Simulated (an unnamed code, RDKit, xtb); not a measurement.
# C5H9NOS: ranking a sample of isomers, part 2 of 2

A sample of isomers of C5H9NOS is drawn. Aim: find which of them has the lowest free energy at 298.15 K, then its properties. The sample is small against all isomers, and the most stable one of this formula need not be in it.

xtb, the unnamed code and PySCF; isolated molecules. The steps go on from the part before.

**7. Are they minima? Harmonic frequencies**

The lowest few in one piece go on as finalists. In this search the thermal terms come from GFN2-xTB at its own nearest minimum. The first, c181a:

The input, start.xyz:

```xyz
17
c181a
C      0.485209    -2.181474     1.261331
C     -0.964018    -1.730354     1.127600
C     -1.152446    -0.443169     0.328491
C     -0.176057     0.613938     0.844989
C      1.262386     0.160831     0.656123
N      1.441872    -1.212630     1.103061
O      0.776898    -3.332730     1.538645
S     -1.008601    -0.725391    -1.489759
H     -1.531345    -2.572334     0.705689
H     -1.337694    -1.580037     2.157599
H     -2.188175    -0.082809     0.437988
H      0.088391    -1.515878    -1.434548
H     -0.381125     0.773778     1.919753
H     -0.325455     1.575197     0.329959
H      1.944927     0.817560     1.221510
H      1.531946     0.257725    -0.414118
H      2.391032    -1.569714     1.184551
```

Run with:

```console
$ xtb start.xyz --gfn 2 --ohess tight
```

Output (excerpt; [...] marks lines left out):

```text
* xtb version 6.7.1
[...]
          :  # basis functions                  47          :
[...]
          :  # electrons                        46          :
[...]
          :  Hamiltonian                  GFN2-xTB          :
[...]
          :  net charge                          0          :
          :  unpaired electrons                  0          :
[...]
   *** convergence criteria satisfied after 11 iterations ***
[...]
   *** GEOMETRY OPTIMIZATION CONVERGED AFTER 8 ITERATIONS ***
[...]
   *** convergence criteria satisfied after 3 iterations ***
[...]
         ::                     SUMMARY                     ::
         :::::::::::::::::::::::::::::::::::::::::::::::::::::
         :: total energy             -25.550579017905 Eh    ::
         :: gradient norm              0.000303290040 Eh/a0 ::
         :: HOMO-LUMO gap              4.319770224236 eV    ::
         ::.................................................::
         :: SCC energy               -25.826797659870 Eh    ::
         :: -> isotropic ES            0.044928671831 Eh    ::
         :: -> anisotropic ES          0.002608212675 Eh    ::
         :: -> anisotropic XC          0.010178929327 Eh    ::
         :: -> dispersion             -0.014041072712 Eh    ::
         :: repulsion energy           0.276218641966 Eh    ::
         :: add. restraining           0.000000000000 Eh    ::
         :: total charge              -0.000000000000 e     ::
         :::::::::::::::::::::::::::::::::::::::::::::::::::::
[...]
        23        2.0000           -0.3795960             -10.3293 (HOMO)
        24                         -0.2208474              -6.0096 (LUMO)
[...]
molecular dipole:
                 x           y           z       tot (Debye)
 q only:        0.242       1.387       0.204
   full:        0.347       1.482       0.437       4.024
molecular quadrupole (traceless):
[...]
          | TOTAL ENERGY              -25.550579017905 Eh   |
          | TOTAL ENTHALPY            -25.406359133998 Eh   |
          | TOTAL FREE ENERGY         -25.448447131458 Eh   |
          | GRADIENT NORM               0.000303354854 Eh/α |
[...]
```

**8. Thermal terms of the finalists**

As xtb prints them, at 298.15 K, with its own treatment of low modes:

| label | SMILES | spin | lowest mode (cm⁻¹) | zero-point (kcal/mol) | G − E (kcal/mol) |
| --- | --- | --- | --- | --- | --- |
| c181a | O=C1C[C@H](S)CCN1 | singlet | 70 | 84.8 | 64.1 |
| c395b | CCC(=O)CC(N)=S | singlet | 28 | 84.4 | 62.3 |
| c574d | CNC(=S)CC(C)=O | singlet | 37 | 84.0 | 61.6 |

**9. Last filter: a higher level**

Each finalist gets a single point at CCSD(T)/def2-SVP + MP2/def2-TZVPP - MP2/def2-SVP.

c181a, CCSD(T)/def2-SVP:

The input, input.yaml:

```yaml
crystal:
  periodic: [false, false, false]
  atoms:
    - symbol: C
      position_ang: [0.485209, -2.181474, 1.261331]
    - symbol: C
      position_ang: [-0.964018, -1.730354, 1.127600]
    - symbol: C
      position_ang: [-1.152446, -0.443169, 0.328491]
    - symbol: C
      position_ang: [-0.176057, 0.613938, 0.844989]
    - symbol: C
      position_ang: [1.262386, 0.160831, 0.656123]
    - symbol: N
      position_ang: [1.441872, -1.212630, 1.103061]
    - symbol: O
      position_ang: [0.776898, -3.332730, 1.538645]
    - symbol: S
      position_ang: [-1.008601, -0.725391, -1.489759]
    - symbol: H
      position_ang: [-1.531345, -2.572334, 0.705689]
    - symbol: H
      position_ang: [-1.337694, -1.580037, 2.157599]
    - symbol: H
      position_ang: [-2.188175, -0.082809, 0.437988]
    - symbol: H
      position_ang: [0.088391, -1.515878, -1.434548]
    - symbol: H
      position_ang: [-0.381125, 0.773778, 1.919753]
    - symbol: H
      position_ang: [-0.325455, 1.575197, 0.329959]
    - symbol: H
      position_ang: [1.944927, 0.817560, 1.221510]
    - symbol: H
      position_ang: [1.531946, 0.257725, -0.414118]
    - symbol: H
      position_ang: [2.391032, -1.569714, 1.184551]
basis:
  gaussian:
    orbitals: def2-SVP
correlation:
  method: ccsd_t
  frozen_orbitals: {O: 1, C: 1, H: 0, "N": 1, S: 5}
```

Run with:

```console
$ dft run input.yaml --threads 4 --pin off --max-ram 7830MiB --events-out events.jsonl --progress --plain --runs-dir runs
```

Output (excerpt; [...] marks lines left out):

```text
Warning: RAYON_NUM_THREADS=4 ignored (pool sized by the plan → 4); use --threads N
Functional definition: HF
  name "HF"
[...]
1632 factors; integrals over basis functions are off by at most 1.3e-3 eV
[...]
mean field -19621.44466723 eV, -721.0747916277 hartree, gradient 1.2e-6 eV, S^2 0.000000; 0 other end points of the search recorded, 0 dependent functions left out
12 core orbitals not correlated: weight in the atoms' cores, before any rotation towards them, 1.000 or more for the frozen orbitals, at most 0.000 for the correlated occupied ones
reference -19621.44466723 eV, -721.0747916277 hartree; 23, 23 occupied and 126, 126 virtual orbitals, 1632 factors
second order -31.69590999 eV of doubles, -0.00000000 eV of singles
cycle   1  -32.48622120 eV  change   -7.9e-1 eV  update   1.4e-1
[...]
cycle   9  -33.54281972 eV  change   -1.6e-5 eV  update   3.8e-5
perturbative correction -1.15390730 eV, -0.0424053113 hartree
Total energy: -19656.14139425 eV, -722.3498728275 hartree
```

Wall time 54 s (4 threads of Arm Neoverse V2, shared host); peak memory 1.8 GiB.

**10. c181a at MP2/def2-TZVPP**

Changes to input.yaml since step 9:

```diff
@@ -13,3 +13,3 @@
       position_ang: [1.262386, 0.160831, 0.656123]
-    - symbol: N
+    - symbol: "N"
       position_ang: [1.441872, -1.212630, 1.103061]
@@ -39,5 +39,5 @@
   gaussian:
-    orbitals: def2-SVP
+    orbitals: def2-TZVPP
 correlation:
-  method: ccsd_t
+  method: mp2
   frozen_orbitals: {O: 1, C: 1, H: 0, "N": 1, S: 5}
```

Run with:

```console
$ dft run input.yaml --threads 4 --pin off --max-ram 7830MiB --events-out events.jsonl --progress --plain --runs-dir runs
```

Output:

```text
Warning: RAYON_NUM_THREADS=4 ignored (pool sized by the plan → 4); use --threads N
[... 2 set-up lines as earlier in the session ...]
  exchange = exact_x
  correlation = 0
2301 factors; integrals over basis functions are off by at most 1.0e-3 eV
mean field evaluation 1: about -19628.6827 eV, gradient 4.9e1 eV
mean field evaluation 2: about -19629.1298 eV, gradient 4.9e1 eV
mean field evaluation 4: about -19634.9521 eV, gradient 6.8e0 eV
mean field evaluation 8: about -19635.0967 eV, gradient 6.3e-1 eV
mean field evaluation 16: about -19635.0992 eV, gradient 6.5e-6 eV
mean field -19635.09924237 eV, -721.5765880088 hartree, gradient 6.5e-6 eV, S^2 0.000000; 0 other end points of the search recorded, 0 dependent functions left out
12 core orbitals not correlated: weight in the atoms' cores, before any rotation towards them, 1.000 or more for the frozen orbitals, at most 0.000 for the correlated occupied ones
reference -19635.09924237 eV, -721.5765880088 hartree; 23, 23 occupied and 350, 350 virtual orbitals, 2301 factors
second order -39.37005420 eV of doubles, -0.00000000 eV of singles
Total energy: -19674.46929657 eV, -723.0234108146 hartree
```

It took 12 s on 4 threads of Arm Neoverse V2, shared host; peak memory 1.7 GiB.

**11. c395b at CCSD(T)/def2-SVP**

The input, input.yaml:

```yaml
crystal:
  periodic: [false, false, false]
  atoms:
    - {symbol: C, position_ang: [-2.095219, 1.158598, 0.051999]}
    - {symbol: C, position_ang: [-0.968358, 0.801708, 1.004123]}
    - {symbol: C, position_ang: [0.059531, -0.130581, 0.411841]}
    - {symbol: C, position_ang: [1.280107, -0.420797, 1.275236]}
    - {symbol: C, position_ang: [1.765982, -1.863171, 1.295476]}
    - {symbol: N, position_ang: [1.780260, -2.461483, 0.093629]}
    - {symbol: O, position_ang: [-0.074826, -0.612906, -0.700401]}
    - {symbol: S, position_ang: [2.281701, -2.570886, 2.699006]}
    - {symbol: H, position_ang: [-2.619741, 0.253669, -0.287431]}
    - {symbol: H, position_ang: [-2.823948, 1.824110, 0.537030]}
    - {symbol: H, position_ang: [-1.706618, 1.663168, -0.845184]}
    - {symbol: H, position_ang: [-1.343495, 0.308340, 1.922285]}
    - {symbol: H, position_ang: [-0.433834, 1.696144, 1.377605]}
    - {symbol: H, position_ang: [1.132222, -0.085875, 2.309615]}
    - {symbol: H, position_ang: [2.095668, 0.198376, 0.852157]}
    - {symbol: H, position_ang: [2.041220, -3.441099, 0.054561]}
    - {symbol: H, position_ang: [1.274443, -2.020387, -0.678317]}
basis:
  gaussian: {orbitals: def2-SVP}
correlation: {method: ccsd_t, frozen_orbitals: {O: 1, C: 1, H: 0, "N": 1, S: 5}}
```

Run with:

```console
$ dft run input.yaml --threads 4 --pin off --max-ram 7830MiB --events-out events.jsonl --progress --plain --runs-dir runs
```

Output (excerpt; [...] marks lines left out):

```text
Warning: RAYON_NUM_THREADS=4 ignored (pool sized by the plan → 4); use --threads N
[... 2 set-up lines as earlier in the session ...]
[...]
1633 factors; integrals over basis functions are off by at most 1.1e-3 eV
[...]
mean field -19621.13321506 eV, -721.0633459718 hartree, gradient 2.1e-6 eV, S^2 0.000000; 0 other end points of the search recorded, 0 dependent functions left out
12 core orbitals not correlated: weight in the atoms' cores, before any rotation towards them, 1.000 or more for the frozen orbitals, at most 0.000 for the correlated occupied ones
reference -19621.13321506 eV, -721.0633459718 hartree; 23, 23 occupied and 126, 126 virtual orbitals, 1633 factors
second order -31.60049074 eV of doubles, -0.00000000 eV of singles
cycle   1  -32.31694127 eV  change   -7.2e-1 eV  update   1.5e-1
[...]
cycle  11  -33.43629494 eV  change    3.7e-5 eV  update   2.4e-5
perturbative correction -1.19748403 eV, -0.0440067265 hartree
Total energy: -19655.76699403 eV, -722.3361138733 hartree
```

Run time: 57 s. Hardware: 4 threads of Arm Neoverse V2, shared host; peak memory 1.8 GiB.

**12. Free energies and the winner**

Energies in kcal/mol from c181a; G adds the thermal terms to the CCSD(T)/def2-SVP + MP2/def2-TZVPP - MP2/def2-SVP energy. The columns left of the relaxed level are at the tight-binding geometries.

| label | SMILES | spin | GFN2-xTB | HF/STO-3G | r2SCAN-D4/def2-SVP | r2SCAN-D4/def2-SVP, relaxed | HF/def2-SVP | MP2/def2-SVP | CCSD(T)/def2-SVP + MP2/def2-TZVPP - MP2/def2-SVP | G | share at equilibrium | T1 |
| --- | --- | --- | --- | --- | --- | --- | --- | --- | --- | --- | --- | --- |
| c181a | O=C1C[C@H](S)CCN1 | singlet | 0.0 | 0.0 | 0.0 | 0.0 | 0.0 | 0.0 | 0.0 | 0.0 | 100.0 % | 0.013 |
| c395b | CCC(=O)CC(N)=S | singlet | 21.4 | 36.3 | 7.7 | 7.0 | 7.2 | 9.4 | 7.9 | 6.1 | < 0.1 % | 0.016 |
| c574d | CNC(=S)CC(C)=O | singlet | 18.1 | 37.6 | 11.9 | 10.7 | 11.4 | 13.2 | 11.8 | 9.2 | < 0.1 % | 0.016 |

Lowest found: c181a, `O=C1C[C@H](S)CCN1`, a singlet. Some bond lengths: C1–C2 1.524 Å, C2–C3 1.527 Å, C3–C4 1.529 Å, C4–C5 1.520 Å, C1–N6 1.371 Å, C5–N6 1.455 Å, C1–O7 1.220 Å, C3–S8 1.846 Å, C2–H9 1.099 Å, C2–H10 1.106 Å, C3–H11 1.102 Å, S8–H12 1.353 Å, C4–H13 1.106 Å, C4–H14 1.101 Å, C5–H15 1.103 Å, C5–H16 1.108 Å. Some angles: C1–C2–C3 114.4°, C2–C1–N6 116.4°, C2–C1–O7 121.8°, N6–C1–O7 121.8°, C2–C3–C4 109.1°, C2–C3–S8 112.2°, C4–C3–S8 112.9°, C3–C4–C5 110.9°, C4–C5–N6 111.1°, C1–N6–C5 128.1°.

```xyz
17

C     0.4852   -2.1815    1.2613
C    -0.9640   -1.7304    1.1276
C    -1.1524   -0.4432    0.3285
C    -0.1761    0.6139    0.8450
C     1.2624    0.1608    0.6561
N     1.4419   -1.2126    1.1031
O     0.7769   -3.3327    1.5386
S    -1.0086   -0.7254   -1.4898
H    -1.5313   -2.5723    0.7057
H    -1.3377   -1.5800    2.1576
H    -2.1882   -0.0828    0.4380
H     0.0884   -1.5159   -1.4345
H    -0.3811    0.7738    1.9198
H    -0.3255    1.5752    0.3300
H     1.9449    0.8176    1.2215
H     1.5319    0.2577   -0.4141
H     2.3910   -1.5697    1.1846
```

**13. What came out**

What follows sums up all 2 parts.

| quantity | value |
| --- | --- |
| lowest structure found | O=C1C[C@H](S)CCN1, singlet |
| next finalist | CCC(=O)CC(N)=S, singlet, 6.1 kcal/mol higher in G |
| share at equilibrium, among the finalists | 100.0 % |
| funnel | 53 starts, 49 minima at GFN2-xTB, 10 screening runs, 3 relaxed, 3 ranked |

The search ends on `O=C1C[C@H](S)CCN1`. The margin of 6.1 kcal/mol over the next finalist is beyond the usual error of the last level; it says nothing of structures that weren't ranked. GFN2-xTB, HF/STO-3G, r2SCAN-D4/def2-SVP, r2SCAN-D4/def2-SVP, relaxed, HF/def2-SVP and MP2/def2-SVP already put its bonding pattern lowest among the structures in one piece. 5 minima inside the window were never screened. Lowest found is not proven lowest: the search is finite, and each finalist counts with one conformer. Only 14 drawn patterns were tried, so whole families of isomers are missing, and the result ranks this sample alone.
